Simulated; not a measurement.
# H4C65 slab: levels of theory

The task, for H4C65 slab: compare levels of theory; the runs are relaxing the atoms and phonons.

Computed with an electronic-structure code (DFT PBE+D3(BJ), scalar-relativistic, plane waves, PAW, and further levels as typed in the inputs, unless a step's input says otherwise).

1 further run of the same task is left out (it didn't finish).

### 1 The system as given

The structure is triclinic, space group P1 (No. 1). Conventional cell: a = 9.840 Å, b = 9.840 Å, c = 21.350 Å, α = 90.00°, β = 90.00°, γ = 120.00°. C (site symmetry 1) has 3 C at 1.42 Å as nearest neighbours. Only part of the 69 independent sites is listed.

Coordinates:

```
C H
1.0
     9.84000    0.00000    0.00000
    -4.92000    8.52169    0.00000
     0.00000    0.00000   21.35000
C H
65 4
Direct
  0.00000 0.00000 0.57845
  0.08333 0.16667 0.57845
  0.00000 0.00000 0.42155
  0.16667 0.08333 0.42155
  0.00000 0.25000 0.57845
  0.08333 0.41667 0.57845
  0.00000 0.25000 0.42155
  0.16667 0.33333 0.42155
  0.00000 0.50000 0.57845
  0.08333 0.66667 0.57845
  0.00000 0.50000 0.42155
  0.16667 0.58333 0.42155
  0.00000 0.75000 0.57845
  0.08333 0.91667 0.57845
  0.00000 0.75000 0.42155
  0.16667 0.83333 0.42155
  0.25000 0.00000 0.57845
  0.33333 0.16667 0.57845
  0.25000 0.00000 0.42155
  0.41667 0.08333 0.42155
  0.25000 0.25000 0.57845
  0.33333 0.41667 0.57845
  0.25000 0.25000 0.42155
  0.41667 0.33333 0.42155
  0.25000 0.50000 0.57845
  0.33333 0.66667 0.57845
  0.25000 0.50000 0.42155
  0.41667 0.58333 0.42155
  0.25000 0.75000 0.57845
  0.33333 0.91667 0.57845
  0.25000 0.75000 0.42155
  0.41667 0.83333 0.42155
  0.50000 0.00000 0.57845
  0.58333 0.16667 0.57845
  0.50000 0.00000 0.42155
  0.66667 0.08333 0.42155
  0.50000 0.25000 0.57845
  0.58333 0.41667 0.57845
  0.50000 0.25000 0.42155
  0.66667 0.33333 0.42155
  0.50000 0.50000 0.57845
  0.58333 0.66667 0.57845
  0.50000 0.50000 0.42155
  0.66667 0.58333 0.42155
  0.50000 0.75000 0.57845
  0.58333 0.91667 0.57845
  0.50000 0.75000 0.42155
  0.66667 0.83333 0.42155
  0.75000 0.00000 0.57845
  0.83333 0.16667 0.57845
  0.75000 0.00000 0.42155
  0.91667 0.08333 0.42155
  0.75000 0.25000 0.57845
  0.83333 0.41667 0.57845
  0.75000 0.25000 0.42155
  0.91667 0.33333 0.42155
  0.75000 0.50000 0.57845
  0.83333 0.66667 0.57845
  0.75000 0.50000 0.42155
  0.91667 0.58333 0.42155
  0.75000 0.75000 0.57845
  0.83333 0.91667 0.57845
  0.75000 0.75000 0.42155
  0.91667 0.83333 0.42155
  0.17644 0.09272 0.74145
  0.16667 0.08333 0.79133
  0.27158 0.08333 0.72295
  0.16667 0.18825 0.72295
  0.06175 0.97842 0.72295
```

### 2 Relaxing the atoms: H4C65 slab, no spin

Contents of input.yaml:

```yaml
crystal:
  lattice:
    - [9.84, 0.0, 0.0]
    - [-4.92, 8.5216899732, 0.0]
    - [0.0, 0.0, 21.35]
  atoms:
    - { symbol: C, position: [0.0, 0.0, 0.5784543326] }
    - { symbol: C, position: [0.0833333333, 0.1666666667, 0.5784543326] }
    - { symbol: C, position: [0.0, 0.0, 0.4215456674] }
    - { symbol: C, position: [0.1666666667, 0.0833333333, 0.4215456674] }
    - { symbol: C, position: [0.0, 0.25, 0.5784543326] }
    - { symbol: C, position: [0.0833333333, 0.4166666667, 0.5784543326] }
    - { symbol: C, position: [0.0, 0.25, 0.4215456674] }
    - { symbol: C, position: [0.1666666667, 0.3333333333, 0.4215456674] }
    - { symbol: C, position: [0.0, 0.5, 0.5784543326] }
    - { symbol: C, position: [0.0833333333, 0.6666666667, 0.5784543326] }
    - { symbol: C, position: [0.0, 0.5, 0.4215456674] }
    - { symbol: C, position: [0.1666666667, 0.5833333333, 0.4215456674] }
    - { symbol: C, position: [0.0, 0.75, 0.5784543326] }
    - { symbol: C, position: [0.0833333333, 0.9166666667, 0.5784543326] }
    - { symbol: C, position: [0.0, 0.75, 0.4215456674] }
    - { symbol: C, position: [0.1666666667, 0.8333333333, 0.4215456674] }
    - { symbol: C, position: [0.25, 0.0, 0.5784543326] }
    - { symbol: C, position: [0.3333333333, 0.1666666667, 0.5784543326] }
    - { symbol: C, position: [0.25, 0.0, 0.4215456674] }
    - { symbol: C, position: [0.4166666667, 0.0833333333, 0.4215456674] }
    - { symbol: C, position: [0.25, 0.25, 0.5784543326] }
    - { symbol: C, position: [0.3333333333, 0.4166666667, 0.5784543326] }
    - { symbol: C, position: [0.25, 0.25, 0.4215456674] }
    - { symbol: C, position: [0.4166666667, 0.3333333333, 0.4215456674] }
    - { symbol: C, position: [0.25, 0.5, 0.5784543326] }
    - { symbol: C, position: [0.3333333333, 0.6666666667, 0.5784543326] }
    - { symbol: C, position: [0.25, 0.5, 0.4215456674] }
    - { symbol: C, position: [0.4166666667, 0.5833333333, 0.4215456674] }
    - { symbol: C, position: [0.25, 0.75, 0.5784543326] }
    - { symbol: C, position: [0.3333333333, 0.9166666667, 0.5784543326] }
    - { symbol: C, position: [0.25, 0.75, 0.4215456674] }
    - { symbol: C, position: [0.4166666667, 0.8333333333, 0.4215456674] }
    - { symbol: C, position: [0.5, 0.0, 0.5784543326] }
    - { symbol: C, position: [0.5833333333, 0.1666666667, 0.5784543326] }
    - { symbol: C, position: [0.5, 0.0, 0.4215456674] }
    - { symbol: C, position: [0.6666666667, 0.0833333333, 0.4215456674] }
    - { symbol: C, position: [0.5, 0.25, 0.5784543326] }
    - { symbol: C, position: [0.5833333333, 0.4166666667, 0.5784543326] }
    - { symbol: C, position: [0.5, 0.25, 0.4215456674] }
    - { symbol: C, position: [0.6666666667, 0.3333333333, 0.4215456674] }
    - { symbol: C, position: [0.5, 0.5, 0.5784543326] }
    - { symbol: C, position: [0.5833333333, 0.6666666667, 0.5784543326] }
    - { symbol: C, position: [0.5, 0.5, 0.4215456674] }
    - { symbol: C, position: [0.6666666667, 0.5833333333, 0.4215456674] }
    - { symbol: C, position: [0.5, 0.75, 0.5784543326] }
    - { symbol: C, position: [0.5833333333, 0.9166666667, 0.5784543326] }
    - { symbol: C, position: [0.5, 0.75, 0.4215456674] }
    - { symbol: C, position: [0.6666666667, 0.8333333333, 0.4215456674] }
    - { symbol: C, position: [0.75, 0.0, 0.5784543326] }
    - { symbol: C, position: [0.8333333333, 0.1666666667, 0.5784543326] }
    - { symbol: C, position: [0.75, 0.0, 0.4215456674] }
    - { symbol: C, position: [0.9166666667, 0.0833333333, 0.4215456674] }
    - { symbol: C, position: [0.75, 0.25, 0.5784543326] }
    - { symbol: C, position: [0.8333333333, 0.4166666667, 0.5784543326] }
    - { symbol: C, position: [0.75, 0.25, 0.4215456674] }
    - { symbol: C, position: [0.9166666667, 0.3333333333, 0.4215456674] }
    - { symbol: C, position: [0.75, 0.5, 0.5784543326] }
    - { symbol: C, position: [0.8333333333, 0.6666666667, 0.5784543326] }
    - { symbol: C, position: [0.75, 0.5, 0.4215456674] }
    - { symbol: C, position: [0.9166666667, 0.5833333333, 0.4215456674] }
    - { symbol: C, position: [0.75, 0.75, 0.5784543326] }
    - { symbol: C, position: [0.8333333333, 0.9166666667, 0.5784543326] }
    - { symbol: C, position: [0.75, 0.75, 0.4215456674] }
    - { symbol: C, position: [0.9166666667, 0.8333333333, 0.4215456674] }
    - { symbol: C, position: [0.1764418721, 0.0927211426, 0.7414519906] }
    - { symbol: H, position: [0.1666666667, 0.0833333333, 0.7913348946] }
    - { symbol: H, position: [0.2715819106, 0.0833333333, 0.7229508197] }
    - { symbol: H, position: [0.1666660733, 0.1882482806, 0.7229508197] }
    - { symbol: H, position: [0.0617520161, -0.0215825039, 0.7229508197] }
scf:
  occupations: { method: gaussian, width: 0.05 }
output:
  forces: true
  write_density: true
  write_potential: true
  elf: true
  volumetric_format: npy
hamiltonian:
  xc: pbe
  dispersion: d3bj
kpoints:
  mp_grid: { grid: [3, 3, 1] }
efield:
  axis: 3
  dipole_correction: true
relax:
  f_tol: 0.004
  max_steps: 50
  constraints:
    - { sites: [0, 1, 2, 3, 4, 5, 6, 7, 8, 9, 10, 11, 12, 13, 14, 15, 16, 17, 18, 19, 20, 21, 22, 23, 24, 25, 26, 27, 28, 29, 30, 31, 32, 33, 34, 35, 36, 37, 38, 39, 40, 41, 42, 43, 44, 45, 46, 47, 48, 49, 50, 51, 52, 53, 54, 55, 56, 57, 58, 59, 60, 61, 62, 63] }
```

The run is started by

```sh
$ dft run input.yaml --threads 8 --pin off --max-ram 12288MiB --backend cpu --events-out ev --progress --plain --runs-dir out
```

Output:

```text
Warning: RAYON_NUM_THREADS=8 ignored (pool sized by the plan → 8); use --threads N
Engine: dft, aarch64-unknown-linux-gnu
Pseudopotentials: kind: paw
Pseudopotential: C, paw, valence charge 4, recommended cutoff 420 eV (normal), C.paw
Pseudopotential: H, paw, valence charge 1, recommended cutoff 420 eV (normal), H.paw
Functional definition: PBE
  parameter kappa = 0.804
  parameter beta = 0.06672455060314922
  exchange = pbe_x(kappa = kappa, mu = beta*pi^2/3)
  correlation = pbe_c(beta = beta)
Crystal: 69 atoms, lattice volume = 1790.271 Å³
Basis set: ecut = 420 eV, 35123 PW (Γ), exchange–correlation on 144×144×288 points (8 copies of the dense FFT grid, shifted against one another)
Bands: 201, of which v1, the nominal top of the filled ones, is band 132 counted from 1 (131 counted from 0)
Symmetry: 1 space group operations
Space group: P1 (ITA 1), of the structure as read, at distance tolerance 1.2e-4 Å
k-points: 5 of 9 (time reversal used)
Non-local potential: C, projectors of the file, l = 0: 2, l = 1: 2, l = 2: 1
Non-local potential: H, projectors of the file, l = 0: 2, l = 1: 1
PAW form: soft (Blöchl's): semilocal exchange-correlation on the pseudo side does not see the compensation charge
PAW one-centre angular grid: C, 110 points (default); XC on 64 Gauss nodes
PAW one-centre angular grid: H, 110 points (default); XC on 64 Gauss nodes
Initial density: superposition of atomic densities (neutral atoms: chi_scale 0, normalization atom), corrected by the library's trained network
Initial wavefunctions: pseudopotential atomic-orbital guess
Functional: x = pbe(κ = 0.804, μ = 0.2195149727645171), c = pbe(β = 0.06672455060314922)
SCF iter   1: F=—  HF=-16383.090548 eV  |F-HF|=—  |Δ(HF+E_count)|=         —  Δρ=2.01e-3  dr2=1.02e-1  ethr=1.77e-3  p=-0.009 e·Å  D=-9.33e-4 V/Å  ΔV_dip=0.02 eV  dr2_dipole=9.94e-4  V_vac-E_F(+/−)=4.50/4.48 eV  ⟨swp⟩=11.4  Hψ=6592  notcnv=0  defer=212
efield: sawtooth ramp at fractional position 0.0564 (placed from the atoms, in the widest stretch of the axis that holds none; the zero of the levels goes with the place), width 0.1000; the density the first Hamiltonian is built on has a dipole p = -0.009 e·Å; the dipole correction subtracts the counter field D = -9.33e-4 V/Å, which shifts the + side's vacuum level by +0.02 eV against the − side's; the planar-averaged density in the ramp window peaks in size at 1.2e-4 e/Å³
preconditioner: auto → LDOS  [metal: Δε(μ)=0.015 eV  Ē_g=14.678 eV  σ=0.050 eV  W_gap=0.17  n_scr=246 (ndim 8)  ℏωp=14.3 eV  f_vac=0.643  D(μ)=9.81/eV (n_scr^D=36)  β→1.0]
SCF iter   2: F=—  HF=-16383.107618 eV  |F-HF|=—  |Δ(HF+E_count)|=   1.71e-2  Δρ=1.32e-3  dr2=4.57e-2  ethr=3.86e-5  p=-0.008 e·Å  D=-8.11e-4 V/Å  ΔV_dip=0.02 eV  dr2_dipole=3.18e-5  V_vac-E_F(+/−)=4.24/4.23 eV  ⟨swp⟩=2.6  Hψ=1833  notcnv=0  defer=313
SCF iter   3: F=—  HF=-16383.098028 eV  |F-HF|=—  |Δ(HF+E_count)|=   9.59e-3  Δρ=6.35e-4  dr2=8.71e-3  ethr=1.73e-5  p=-0.006 e·Å  D=-6.14e-4 V/Å  ΔV_dip=0.01 eV  dr2_dipole=1.25e-5  V_vac-E_F(+/−)=4.28/4.27 eV  ⟨swp⟩=3.0  Hψ=1503  notcnv=0  defer=313
SCF iter   4: F=—  HF=-16383.096165 eV  |F-HF|=—  |Δ(HF+E_count)|=   1.86e-3  Δρ=1.01e-4  dr2=2.43e-4  ethr=3.30e-6  p=-0.006 e·Å  D=-5.81e-4 V/Å  ΔV_dip=0.01 eV  dr2_dipole=2.37e-6  V_vac-E_F(+/−)=4.28/4.27 eV  ⟨swp⟩=2.0  Hψ=1541  notcnv=0  defer=313
SCF iter   5: F=—  HF=-16383.096047 eV  |F-HF|=—  |Δ(HF+E_count)|=   1.18e-4  Δρ=3.13e-5  dr2=1.50e-5  ethr=9.20e-8  p=-0.005 e·Å  D=-4.76e-4 V/Å  ΔV_dip=0.01 eV  dr2_dipole=8.53e-8  V_vac-E_F(+/−)=4.27/4.26 eV  ⟨swp⟩=2.2  Hψ=1187  notcnv=0  defer=313
SCF iter   6: F=—  HF=-16383.096086 eV  |F-HF|=—  |Δ(HF+E_count)|=   3.94e-5  Δρ=1.15e-5  dr2=2.58e-6  ethr=5.66e-9  p=-0.004 e·Å  D=-4.41e-4 V/Å  ΔV_dip=0.01 eV  dr2_dipole=5.56e-10  V_vac-E_F(+/−)=4.27/4.26 eV  ⟨swp⟩=2.8  Hψ=1357  notcnv=0  defer=313
[... 119 lines left out ...]
    - { symbol: C, position: [0.16666666670000002, 0.0833333333, 0.42154566739999993] }
    - { symbol: C, position: [0.0, 0.25, 0.5784543325999999] }
    - { symbol: C, position: [0.0833333333, 0.4166666667, 0.5784543325999999] }
    - { symbol: C, position: [0.0, 0.25, 0.42154566739999993] }
    - { symbol: C, position: [0.1666666667, 0.3333333333, 0.42154566739999993] }
    - { symbol: C, position: [0.0, 0.5, 0.5784543325999999] }
    - { symbol: C, position: [0.08333333330000003, 0.6666666667, 0.5784543325999999] }
    - { symbol: C, position: [0.0, 0.5, 0.42154566739999993] }
    - { symbol: C, position: [0.1666666667, 0.5833333333, 0.42154566739999993] }
    - { symbol: C, position: [0.0, 0.75, 0.5784543325999999] }
    - { symbol: C, position: [0.08333333329999998, 0.9166666667, 0.5784543325999999] }
    - { symbol: C, position: [0.0, 0.75, 0.42154566739999993] }
    - { symbol: C, position: [0.1666666667, 0.8333333333, 0.42154566739999993] }
    - { symbol: C, position: [0.25, 0.0, 0.5784543325999999] }
    - { symbol: C, position: [0.3333333333, 0.1666666667, 0.5784543325999999] }
    - { symbol: C, position: [0.25, 0.0, 0.42154566739999993] }
    - { symbol: C, position: [0.4166666667, 0.0833333333, 0.42154566739999993] }
    - { symbol: C, position: [0.25, 0.25, 0.5784543325999999] }
    - { symbol: C, position: [0.3333333333, 0.4166666667, 0.5784543325999999] }
    - { symbol: C, position: [0.25, 0.25, 0.42154566739999993] }
    - { symbol: C, position: [0.41666666669999997, 0.3333333333, 0.42154566739999993] }
    - { symbol: C, position: [0.25, 0.5, 0.5784543325999999] }
    - { symbol: C, position: [0.3333333333, 0.6666666667, 0.5784543325999999] }
    - { symbol: C, position: [0.25, 0.5, 0.42154566739999993] }
    - { symbol: C, position: [0.4166666667, 0.5833333333, 0.42154566739999993] }
    - { symbol: C, position: [0.25, 0.75, 0.5784543325999999] }
    - { symbol: C, position: [0.3333333333, 0.9166666667, 0.5784543325999999] }
    - { symbol: C, position: [0.25, 0.75, 0.42154566739999993] }
    - { symbol: C, position: [0.4166666667, 0.8333333333, 0.42154566739999993] }
    - { symbol: C, position: [0.5, 0.0, 0.5784543325999999] }
    - { symbol: C, position: [0.5833333333, 0.1666666667, 0.5784543325999999] }
    - { symbol: C, position: [0.5, 0.0, 0.42154566739999993] }
    - { symbol: C, position: [0.6666666667, 0.0833333333, 0.42154566739999993] }
    - { symbol: C, position: [0.5, 0.25, 0.5784543325999999] }
    - { symbol: C, position: [0.5833333333, 0.4166666667, 0.5784543325999999] }
    - { symbol: C, position: [0.5, 0.25, 0.42154566739999993] }
    - { symbol: C, position: [0.6666666666999999, 0.3333333333, 0.42154566739999993] }
    - { symbol: C, position: [0.5, 0.5, 0.5784543325999999] }
    - { symbol: C, position: [0.5833333333, 0.6666666667, 0.5784543325999999] }
    - { symbol: C, position: [0.5, 0.5, 0.42154566739999993] }
    - { symbol: C, position: [0.6666666666999999, 0.5833333333, 0.42154566739999993] }
    - { symbol: C, position: [0.5, 0.75, 0.5784543325999999] }
    - { symbol: C, position: [0.5833333333, 0.9166666667, 0.5784543325999999] }
    - { symbol: C, position: [0.5, 0.75, 0.42154566739999993] }
    - { symbol: C, position: [0.6666666667, 0.8333333333, 0.42154566739999993] }
    - { symbol: C, position: [0.75, 0.0, 0.5784543325999999] }
    - { symbol: C, position: [0.8333333333, 0.1666666667, 0.5784543325999999] }
    - { symbol: C, position: [0.75, 0.0, 0.42154566739999993] }
    - { symbol: C, position: [0.9166666667, 0.0833333333, 0.42154566739999993] }
    - { symbol: C, position: [0.75, 0.25, 0.5784543325999999] }
    - { symbol: C, position: [0.8333333333, 0.4166666667, 0.5784543325999999] }
    - { symbol: C, position: [0.75, 0.25, 0.42154566739999993] }
    - { symbol: C, position: [0.9166666667, 0.3333333333, 0.42154566739999993] }
    - { symbol: C, position: [0.75, 0.5, 0.5784543325999999] }
    - { symbol: C, position: [0.8333333333, 0.6666666667, 0.5784543325999999] }
    - { symbol: C, position: [0.75, 0.5, 0.42154566739999993] }
    - { symbol: C, position: [0.9166666667000001, 0.5833333333, 0.42154566739999993] }
    - { symbol: C, position: [0.75, 0.75, 0.5784543325999999] }
    - { symbol: C, position: [0.8333333332999999, 0.9166666667, 0.5784543325999999] }
    - { symbol: C, position: [0.75, 0.75, 0.42154566739999993] }
    - { symbol: C, position: [0.9166666667000001, 0.8333333333, 0.42154566739999993] }
    - { symbol: C, position: [0.16867987288230762, 0.08528147074874762, 0.7398345181648984] }
    - { symbol: H, position: [0.16914564318700814, 0.08574095600328888, 0.7911218852940697] }
    - { symbol: H, position: [0.27334862320094483, 0.08508817043577523, 0.7225229996056349] }
    - { symbol: H, position: [0.16856209241888676, 0.18999114925083693, 0.7225269274103134] }
    - { symbol: H, position: [0.06366000546718109, -0.019697702143330758, 0.7228246573337604] }
```

Run time: 2.2 min. Hardware: 8 threads of Arm Neoverse V1, shared host; peak memory 8 GiB.

Relaxation path:

```
step  E - E(step 1) (eV/cell)  largest force component (eV/Å)
   1                   0.0000                          3.1043
   2                  -0.1793                          1.2882
   3                  -0.2081                          0.0291
   4                  -0.2082                          0.0262
   5                  -0.2082                          0.0062
   6                  -0.2083                          0.0003
```

Step 1 is the start.

The cell repeats along c, and a dipole correction in the vacuum removes the field between the copies.

Atoms 1, 2, 3, 4, 5, 6, 7, 8, 9, 10, 11, 12, 13, 14, 15, 16, 17, 18, 19, 20, 21, 22, 23, 24, 25, 26, 27, 28, 29, 30, 31, 32, 33, 34, 35, 36, 37, 38, 39, 40, 41, 42, 43, 44, 45, 46, 47, 48, 49, 50, 51, 52, 53, 54, 55, 56, 57, 58, 59, 60, 61, 62, 63, 64, counted from 1, stay fixed.

Density in a lattice plane of the grid's cell (edges 9.84 and 21.35 Å, at 0.083 of the third edge), which holds C and H.

Values in e/Å³, 12 rows by 6 columns:
```
0.00 0.00 0.00 0.00 0.00 0.00
0.00 0.05 0.00 0.00 0.00 0.00
0.02 1.88 0.09 0.00 0.00 0.00
0.01 0.03 0.02 0.01 0.00 0.01
1.10 0.16 1.09 1.10 0.16 1.09
0.03 0.03 0.03 0.03 0.03 0.03
1.10 1.79 1.12 1.10 1.79 1.12
0.01 0.01 0.01 0.01 0.01 0.01
0.00 0.00 0.00 0.00 0.00 0.00
0.00 0.00 0.00 0.00 0.00 0.00
0.00 0.00 0.00 0.00 0.00 0.00
0.00 0.00 0.00 0.00 0.00 0.00
```
Columns run along the first of these edges and rows up along the second, over one cell in 6 and 12 even steps from the bottom left corner. Atoms in the plane (fractional): C at (0.17, 0.42), C at (0.42, 0.42), C at (0.67, 0.42), C at (0.92, 0.42), C at (0.17, 0.74), H at (0.17, 0.79), H at (0.27, 0.72).

ELF in the same plane.

Ten even steps from ' ' (0.00) to '@' (1.00):
```
                        
                        
  **@@##                
  %%@@%%                
  ==::%%@@==            
  ==++@@@@              
            ....  ....  
####  ****  ##**  ****  
****  ****  ****  ****  
                        
************************
####==####==####==####==
....::....::....::....::
                        
                        
                        
                        
                        
                        
                        
```
Columns run along the first of these edges and rows up along the second, over one cell in 12 and 20 even steps from the bottom left corner. Atoms in the plane (fractional): C at (0.17, 0.42), C at (0.42, 0.42), C at (0.67, 0.42), C at (0.92, 0.42), C at (0.17, 0.74), H at (0.17, 0.79), H at (0.27, 0.72).

Both are smooth fields of the valence electrons: close to the nuclei they are not physical.

The highest ELF values outside the cores: 1.00 at H; 0.94 on the C–C line, 0.7 Å from C.

### 3 Relaxing the atoms: PBE


Edit input.yaml of step 2 so:

```diff
@@ -79,9 +79,4 @@
   forces: true
-  write_density: true
-  write_potential: true
-  elf: true
-  volumetric_format: npy
 hamiltonian:
   xc: pbe
-  dispersion: d3bj
 kpoints:
```

The run is started by

```sh
$ dft run input.yaml --threads 8 --pin off --max-ram 12288MiB --backend cpu --events-out ev --progress --plain --runs-dir out
```

Output, cut to the lines that bear on the results:

```text
Warning: RAYON_NUM_THREADS=8 ignored (pool sized by the plan → 8); use --threads N
[...]
Pseudopotentials: kind: paw
Pseudopotential: C, paw, valence charge 4, recommended cutoff 420 eV (normal), C.paw
Pseudopotential: H, paw, valence charge 1, recommended cutoff 420 eV (normal), H.paw
Functional definition: PBE
[...]
Crystal: 69 atoms, lattice volume = 1790.271 Å³
[...]
    - { symbol: C, position: [0.9166666667000001, 0.8333333333, 0.42154566739999993] }
    - { symbol: C, position: [0.1689270234629993, 0.08550679929904276, 0.7663412143653431] }
    - { symbol: H, position: [0.16879888046942798, 0.08540917480216391, 0.8176406212462751] }
    - { symbol: H, position: [0.2739095274996673, 0.08555019487282081, 0.749259419906586] }
    - { symbol: H, position: [0.1689503148224375, 0.19046294571667308, 0.7492401534447518] }
    - { symbol: H, position: [0.06404053393754909, -0.019403371109709657, 0.7491795555503579] }
```

It took 2.3 min on 8 threads of Arm Neoverse V1, shared host; peak memory 6.9 GiB.

The steps of the relaxation:

```
step  energy from step 1 (eV/cell)  largest force component (eV/Å)
   1                        0.0000                          3.1075
   2                       -0.1941                          1.2855
   3                       -0.2271                          0.0456
   4                       -0.2271                          0.0457
   5                       -0.2290                          0.0389
   6                       -0.2304                          0.0114
   7                       -0.2306                          0.0026
   8                       -0.2307                          0.0013
```

Step 1 is the start.

[end of part 1 of 3]
